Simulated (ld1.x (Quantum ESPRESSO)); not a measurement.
# V: generating and testing an ultrasoft potential

Task: generate the file, and judge it by its errors in other configurations, its logarithmic derivatives, its ghosts and its cutoff.

Method: ld1.x (Quantum ESPRESSO) 7.5, PBE, scalar-relativistic.

## (1) Starting point

Typed settings, in words:

```
element                 : vanadium (V, Z = 23)
type                    : ultrasoft
frozen core             : [Ar]
valence charge          : 5
reference configuration : 3d3 4s0 4p0 (charge +2)
partial waves           : 4s (bound, empty): rcut 1.70, rcutus 2.25 bohr; 4s channel at 0.35 Ry: rcut 1.70, rcutus 2.25 bohr; 4p (bound, empty): rcut 2.10, rcutus 2.35 bohr; 4p channel at 0.05 Ry: rcut 2.10, rcutus 2.35 bohr; 3d (bound): rcut 1.35, rcutus 1.85 bohr; 3d channel at 1.55 Ry: rcut 1.35, rcutus 1.85 bohr
local potential         : all-electron potential smoothed inside 1.85 bohr (lloc = -1)
core correction         : Bessel-smoothed model core inside 1.10 bohr
augmentation charge     : PSQ, inside the norm-conserving radii
```

An earlier all-electron run gives the scale for the radii.

All-electron outer shells of the reference configuration (PBE, scalar-relativistic, ld1.x):

```
shell  level (eV)  outermost node (bohr)  outermost maximum (bohr)
   3p      -60.58                   0.35                      0.84
   3d      -21.32                      –                      0.88
   4s      -17.80                   1.16                      2.46
   4p      -12.96                   1.27                      2.90
   4f       -3.85                      –                      6.29
```

## (2) The generation run

File V.in:

```
 &input
   title='V', zed=23., rel=1, dft='PBE', iswitch=3,
   config='[Ar] 3d3 4s0 4p0',
   nld=3, rlderiv=2.55, eminld=-4.0, emaxld=5.0, deld=0.02
 /
 &inputp
   pseudotype=3, tm=.true., lloc=-1, rcloc=1.85,
   nlcc=.true., new_core_ps=.true., rcore=1.10,
   which_augfun='PSQ', rmatch_augfun_nc=.true.,
   file_pseudopw='V.UPF', file_wfcaegen='ae.wfc', file_wfcncgen='nc.wfc', file_beta='beta', file_chi='chi', file_wfcusgen='us.wfc'
 /
6
4S  1  0   0.00   0.00  1.70  2.25  0.0
4S  1  0   0.00   0.35  1.70  2.25  0.0
4P  2  1   0.00   0.00  2.10  2.35  0.0
4P  2  1   0.00   0.05  2.10  2.35  0.0
3D  3  2   3.00   0.00  1.35  1.85  0.0
3D  3  2   0.00   1.55  1.35  1.85  0.0
 &test
   configts(1)='3d3 4s0 4p0'
 /
```

On the command line:

```sh
$ ld1.x < V.in > V.out
```

What the program wrote to V.out (without the banner and most projector matrices):

```text
     Program LD1 v.7.5
     --------------------------- All-electron run ----------------------------

     V
     scalar relativistic calculation

     atomic number is 23.00
     dft =PBE   lsd =0 sic =0 latt =0  beta=0.20 tr2=1.0E-14
     Exchange-correlation= PBE
                           (   1   4   3   4   0   0   0)
     mesh =1181 r(mesh) = 100.93793 a.u. xmin = -7.00 dx = 0.01250
     1 Ry =  13.60569312 eV, c = 137.03599908

     n l     nl                  e(Ry)          e(Ha)          e(eV)
     1 0     1S 1( 2.00)      -395.5335      -197.7668     -5381.5079
     2 0     2S 1( 2.00)       -45.5012       -22.7506      -619.0760
     2 1     2P 1( 6.00)       -38.1920       -19.0960      -519.6282
     3 0     3S 1( 2.00)        -6.3780        -3.1890       -86.7769
     3 1     3P 1( 6.00)        -4.4528        -2.2264       -60.5836
     3 2     3D 1( 3.00)        -1.5668        -0.7834       -21.3170
     4 0     4S 1( 0.00)        -1.3083        -0.6541       -17.8002
     4 1     4P 1( 0.00)        -0.9529        -0.4764       -12.9643

     final scf error:  9.3E-15 reached in  26 iterations

     Etot =   -1896.393595 Ry,    -948.196797 Ha,  -25801.749288 eV

     Ekin =    1914.021255 Ry,     957.010628 Ha,   26041.585827 eV
     Encl =   -4488.353193 Ry,   -2244.176597 Ha,  -61067.156174 eV
     Eh   =     767.480550 Ry,     383.740275 Ha,   10442.104838 eV
     Exc  =     -89.542206 Ry,     -44.771103 Ha,   -1218.283779 eV

     normalization and overlap integrals

     s(1S/1S) =  1.000000  <r> =   0.0664  <r2> =    0.0059  r(max) =   0.0435
     s(2S/2S) =  1.000000  <r> =   0.3082  <r2> =    0.1123  r(max) =   0.2565
     s(2P/2P) =  1.000000  <r> =   0.2740  <r2> =    0.0925  r(max) =   0.2074
     s(3S/3S) =  1.000000  <r> =   0.9487  <r2> =    1.0381  r(max) =   0.8204
     s(3P/3P) =  1.000000  <r> =   1.0152  <r2> =    1.2131  r(max) =   0.8411
     s(3D/3D) =  1.000000  <r> =   1.3211  <r2> =    2.2395  r(max) =   0.8843
     s(4S/4S) =  1.000000  <r> =   2.8030  <r2> =    8.8790  r(max) =   2.4645
     s(4P/4P) =  1.000000  <r> =   3.3061  <r2> =   12.3891  r(max) =   2.8994

     ------------------------ End of All-electron run ------------------------

     --------------------- Generating US pseudopotential ---------------------

      Generating local potential from pseudized AE potential:
      Matching radius rcloc =   1.8500

      Local pseudo, rcloc= 1.849 Estimated cut-off energy=     6.78 Ry

      Computing core charge for nlcc:

       r > 1.11 : true rho core
      Core charge pseudized with two Bessel functions
      Integrated core pseudo-charge :  10.39
      Wfc-us  4S rcutus= 2.258  Estimated cut-off energy=     8.37 Ry
      Wfc-us  4S rcutus= 2.258  Estimated cut-off energy=    10.89 Ry
      Wfc-us  4P rcutus= 2.374  Estimated cut-off energy=    12.59 Ry
      Wfc-us  4P rcutus= 2.374  Estimated cut-off energy=    13.93 Ry
      Wfc-us  3D rcutus= 1.849  Estimated cut-off energy=    34.02 Ry
      Wfc-us  3D rcutus= 1.849  Estimated cut-off energy=    29.37 Ry

     Q pseudized with Bessel functions
     Expected ecutrho=     289.3269 due to l1=  2   l2=  2

     ------------------- End of pseudopotential generation -------------------

     [... the all-electron block is printed once more ...]


     Computing logarithmic derivative in   2.54282
     Computing logarithmic derivative in   2.54282
     Computing the partial wave expansion
     R is outside the sphere for l=    0 j= 0.00
     R is outside the sphere for l=    0 j= 0.00
     R is outside the sphere for l=    1 j= 0.00
     R is outside the sphere for l=    1 j= 0.00
     R is outside the sphere for l=    2 j= 0.00
     R is outside the sphere for l=    2 j= 0.00

     ---------------------- Testing the pseudopotential ----------------------

     V
     scalar relativistic calculation

     atomic number is 23.00   valence charge is  5.00
     dft =PBE   lsd =0 sic =0 latt =0  beta=0.20 tr2=1.0E-14
     mesh =1181 r(mesh) = 100.93793 xmin = -7.00 dx = 0.01250

     n l     nl             e AE (Ry)        e PS (Ry)    De AE-PS (Ry)
     3 2     3D   1( 3.00)       -1.56677       -1.56677        0.00000
     1 0     4S   1( 0.00)       -1.30829       -1.30829        0.00000
     2 1     4P   1( 0.00)       -0.95286       -0.95286       -0.00000

     eps = 1.5E-15  iter =  3

     Etot =   -1896.393595 Ry,    -948.196797 Ha,  -25801.749288 eV
     Etotps =   -28.390283 Ry,     -14.195142 Ha,    -386.269478 eV

     Ekin =       8.456275 Ry,       4.228138 Ha,     115.053485 eV
     Encl =     -25.104426 Ry,     -12.552213 Ha,    -341.563114 eV
     Ehrt =       6.297552 Ry,       3.148776 Ha,      85.682566 eV
     Ecxc =     -22.509773 Ry,     -11.254886 Ha,    -306.261061 eV
     (Ecc =     -17.579739 Ry,      -8.789870 Ha,    -239.184540 eV)
     Epseu=       4.470088 Ry,       2.235044 Ha,      60.818646 eV

     ---------------------- End of pseudopotential test ----------------------
```

It took 1.7 s on 1 thread of Neoverse-V1, shared host. (Generation and the later configuration tests together.)

All-electron and pseudo partial waves u(r) = r·R(r), from the program's wave files:

```csv
r (bohr),4s AE,4s PS,3d AE,3d PS
0.118,0.0882,0.0074,0.0603,0.0023
0.235,0.1910,0.0162,0.2409,0.0177
0.353,0.0278,0.0282,0.4471,0.0564
0.470,-0.1685,0.0443,0.6167,0.1223
0.588,-0.2953,0.0658,0.7377,0.2144
0.705,-0.3327,0.0930,0.8097,0.3230
0.822,-0.2978,0.1264,0.8416,0.4362
0.940,-0.2141,0.1661,0.8437,0.5412
1.058,-0.1037,0.2115,0.8253,0.6244
1.175,0.0158,0.2611,0.7940,0.6773
1.292,0.1345,0.3140,0.7549,0.6982
1.410,0.2465,0.3693,0.7110,0.6902
1.528,0.3469,0.4247,0.6653,0.6606
1.645,0.4328,0.4781,0.6197,0.6195
1.763,0.5053,0.5284,0.5744,0.5745
1.880,0.5633,0.5732,0.5311,0.5311
1.998,0.6086,0.6117,0.4893,0.4893
2.115,0.6415,0.6420,0.4499,0.4499
2.232,0.6636,0.6636,0.4129,0.4129
2.350,0.6761,0.6761,0.3778,0.3778
2.468,0.6802,0.6802,0.3451,0.3451
2.585,0.6770,0.6770,0.3149,0.3149
2.702,0.6678,0.6678,0.2869,0.2869
2.820,0.6534,0.6534,0.2608,0.2608
2.938,0.6349,0.6349,0.2366,0.2366
3.055,0.6132,0.6132,0.2146,0.2146
```

(Continued in part 2 of 2.)
